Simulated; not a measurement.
# H on a Sc(100) slab cut from the P6_3/mmc phase: a line through an energy map

Method: DFT PBE, scalar-relativistic, plane waves, PAW.

### 1 The starting structure

The structure is orthorhombic, space group Pmm2 (No. 25). Conventional cell: a = 5.163 Å, b = 6.639 Å, c = 19.113 Å, α = 90.00°, β = 90.00°, γ = 90.00°. Sc (site symmetry mm2) has 8 Sc at 3.08 to 3.32 Å as nearest neighbours. Sc (site symmetry m) has 10 Sc at 3.06 to 3.32 Å as nearest neighbours. Around Sc (site symmetry mm2) lie 1 H at 2.02 Å. Sc (site symmetry mm2) is surrounded by 8 Sc at 3.13 to 3.32 Å. Around H (site symmetry mm2) lie 1 Sc at 2.02 Å.

Coordinates:

```xyz
9
Lattice="6.6389 0.0000 0.0000 0.0000 5.1626 0.0000 0.0000 0.0000 19.1133" Properties=species:S:1:pos:R:3 pbc="T T T"
Sc    0.0000    3.8720    4.0000
Sc    3.3195    3.8720    4.0000
Sc    1.6597    1.2907    4.9582
Sc    4.9792    1.2907    4.9582
Sc    1.6597    3.8720    6.5995
Sc    4.9792    3.8720    6.5995
Sc    0.0000    1.2907    7.6133
Sc    3.3195    1.2907    7.6133
H     0.0000    1.2907    9.6333
```

This is the start of the line's first point, built on a substrate relaxed beforehand with the same method.

### 2 What is varied

Atoms count from 1 in the order of the input.

H is moved over the surface cell; relaxed at each place: the height of the adsorbate's atoms; substrate rigid; the origin of the map has the adsorbate above Sc7.

- position of H9 along the first surface vector, from above Sc7: 8 values from 0.000 to 0.875, periodic
- position of H9 along the second surface vector, from above Sc7: 8 values from 0.000 to 0.875, periodic

Relaxed at each point: the height of the adsorbate's atoms; substrate rigid. Points are written as (first, second).

The two vectors of the plane (Å): (3.320, 0.000, 0.000); (0.000, 5.163, 0.000).

### 3 The run at (0/8, 0/8) of the map's two axes

Input file input.yaml:

```yaml
crystal:
  lattice:
    - [6.6389479791, 0.0, 0.0]
    - [0.0, 5.1626219083, 0.0]
    - [0.0, 0.0, 19.1132872497]
  atoms:
    - { symbol: Sc, position: [0.0, 0.75, 0.2092784955] }
    - { symbol: Sc, position: [0.5, 0.75, 0.2092784955] }
    - { symbol: Sc, position: [0.25, 0.25, 0.2594137541] }
    - { symbol: Sc, position: [0.75, 0.25, 0.2594137541] }
    - { symbol: Sc, position: [0.25, 0.75, 0.3452852846] }
    - { symbol: Sc, position: [0.75, 0.75, 0.3452852846] }
    - { symbol: Sc, position: [0.0, 0.25, 0.3983243254] }
    - { symbol: Sc, position: [0.5, 0.25, 0.3983243254] }
    - { symbol: H, position: [0.0, 0.25, 0.5040099656] }
basis:
  ecutwfc: 420
kpoints:
  mp_grid: { grid: [4, 5, 1] }
hamiltonian:
  xc: pbe
scf:
  occupations: { method: gaussian, width: 0.1 }
output:
  forces: true
  eigenvalues: true
relax:
  adjacent_minimum: "off"
  f_tol: 0.025
  max_steps: 16
  constraints: [{ sites: [0, 1, 2, 3, 4, 5, 6, 7] }, { sites: [8], fix: xy }]
efield:
  axis: 3
  dipole_correction: true
  ramp_width: 0.04
```

The run is started by

```bash
$ dft run input.yaml --threads 4 --pin off --max-ram 12288MiB --backend cpu --events-out ev --progress --plain --runs-dir out
```

Q: Estimate wall time and peak memory on 4 threads of Intel Xeon Platinum 8175M at 2.50GHz (Skylake/Cascade Lake), shared host.

About 29 s, with a peak of 1.3 GiB.
